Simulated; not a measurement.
# BiBrO (element-swapped structure): how the settings move a relaxation

Aim: see which settings change the result for BiBrO (element-swapped structure), by how much, and at what cost.

Computed with an electronic-structure code (reference: DFT r2SCAN, plane waves, PAW, scalar-relativistic, no spin polarisation, unless a step's input says otherwise).

### 1 Starting point

Symmetry: P4/nmm, No. 129, tetragonal system. The conventional cell has a = 3.975 Å, b = 3.975 Å, c = 7.528 Å, α = 90.00°, β = 90.00°, γ = 90.00°. Around Bi (site symmetry 4mm) lie 4 O at 2.36 Å and 4 Br at 3.14 Å. O (site symmetry -4m2) has 4 Bi at 2.36 Å as nearest neighbours. Br (site symmetry 4mm) has 5 Bi at 3.14 to 3.58 Å as nearest neighbours.

Coordinates:

```
CELL_PARAMETERS angstrom
3.97501 0.00000 0.00000
0.00000 3.97501 0.00000
0.00000 0.00000 7.52811
ATOMIC_POSITIONS crystal
Bi 0.00000 0.50000 0.17000
Bi 0.50000 0.00000 0.83000
O 0.00000 0.00000 0.00000
O 0.50000 0.50000 0.00000
Br 0.00000 0.50000 0.64500
Br 0.50000 0.00000 0.35500
```

### 2 Reference

Contents of input.yaml:

```yaml
crystal:
  lattice:
    - [3.975012, 0.0, 0.0]
    - [0.0, 3.975012, 0.0]
    - [0.0, 0.0, 7.528106]
  atoms:
    - { symbol: Bi, position: [0.0, 0.5, 0.17] }
    - { symbol: Bi, position: [0.5, 0.0, 0.83] }
    - { symbol: O, position: [0.0, 0.0, 0.0] }
    - { symbol: O, position: [0.5, 0.5, 0.0] }
    - { symbol: Br, position: [0.0, 0.5, 0.645] }
    - { symbol: Br, position: [0.5, 0.0, 0.355] }
  symmetry: { tolerance: 0.0003 }
kpoints:
  mp_grid: { grid: [5, 5, 3], shift: [0, 0, 0] }
magnetization:
  spin_polarized: false
scf:
  occupations: { method: fermi_dirac, width: 0.0212 }
hamiltonian:
  pseudopotentials: { kind: paw }
  xc: r2scan
basis:
  ecutwfc: 500
output:
  forces: true
  stress: true
  eigenvalues: true
relax:
  max_steps: 40
  cell: {}
```

Started as:

```
$ dft run input.yaml --threads 1 --pin off --max-ram 2560MiB --backend cpu --events-out ev --progress --plain --runs-dir out
```

### 3 Changed: lower_state_search light, dispersion d4

input.yaml: that of step 2 with these lines changed.

```diff
@@ -19,2 +19,3 @@
   occupations: { method: fermi_dirac, width: 0.0212 }
+  lower_state_search: light
 hamiltonian:
@@ -22,2 +23,3 @@
   xc: r2scan
+  dispersion: d4
 basis:
```

### 4 Variant: mp_grid.grid [8, 8, 4], preconditioner kerker, xc_grid 3

input.yaml: that of step 2 with these lines changed.

```diff
@@ -14,3 +14,3 @@
 kpoints:
-  mp_grid: { grid: [5, 5, 3], shift: [0, 0, 0] }
+  mp_grid: { grid: [8, 8, 4], shift: [0, 0, 0] }
 magnetization:
@@ -19,2 +19,3 @@
   occupations: { method: fermi_dirac, width: 0.0212 }
+  mixing: { preconditioner: kerker }
 hamiltonian:
@@ -24,2 +25,3 @@
   ecutwfc: 500
+  xc_grid: 3
 output:
```

### 5 Changing settings: preconditioner resta

input.yaml: that of step 2 with these lines changed.

```diff
@@ -19,2 +19,3 @@
   occupations: { method: fermi_dirac, width: 0.0212 }
+  mixing: { preconditioner: resta }
 hamiltonian:
```

### 6 A further run, with the input changed

input.yaml: that of step 2 with these lines changed.

```diff
@@ -14,3 +14,3 @@
 kpoints:
-  mp_grid: { grid: [5, 5, 3], shift: [0, 0, 0] }
+  mp_grid: { grid: [1, 1, 1], shift: [0, 0, 0] }
 magnetization:
@@ -19,2 +19,3 @@
   occupations: { method: fermi_dirac, width: 0.0212 }
+  max_iter: 50
 hamiltonian:
```

(Steps that only read results are left out.)

Q: Predict the outcome of this session. Wanted: for each run, ending; energy change; pressure; gap; force.

**Answer**, as computed:

```
                                                        run     ending                                     energy change  pressure (GPa)  gap (eV)  force (eV/Å)  cycles     time
                                                  reference  converged                                                 0             0.0      2.67          0.00      77  1.8 min
                 1: lower_state_search light, dispersion d4  converged  -118.3 meV/atom (offset of the dispersion model)             0.0      2.63          0.00      69     96 s
2: mp_grid.grid [8, 8, 4], preconditioner kerker, xc_grid 3  converged                                     -0.3 meV/atom             0.0      2.64          0.00      95  5.3 min
                                    3: preconditioner resta  converged                                      0.0 meV/atom             0.0      2.67          0.00      77  1.8 min
                                  4: mp_grid.grid [1, 1, 1]  converged                                     -1.24 eV/atom             0.0      6.65          0.00     108     50 s
```

**Reading.** Of the converged runs whose energies compare with the reference's, «mp_grid.grid [1, 1, 1]» moves the energy most (-1.24 eV/atom). Of the variants the dearest is «mp_grid.grid [8, 8, 4], preconditioner kerker, xc_grid 3» (5.3 min), the cheapest «mp_grid.grid [1, 1, 1]» (50 s), on a shared host. The gap of the reference lacks spin-orbit coupling, though the cell holds Bi.

Caveats on the reference run: spin-orbit coupling, which can shrink the gap with elements this heavy, is left out.

These are semilocal Kohn-Sham gaps, which aren't the measured quantity. Such gaps usually fall short of the measured ones; spin-orbit coupling, left out here, narrows gaps with Bi, so the two errors partly cancel.

Cost: 5 timed runs behind this (inputs of 6 atoms) needed 50 s to 5.3 min of wall time each (median 1.8 min), on one thread (processor not recorded). The program was a development build.
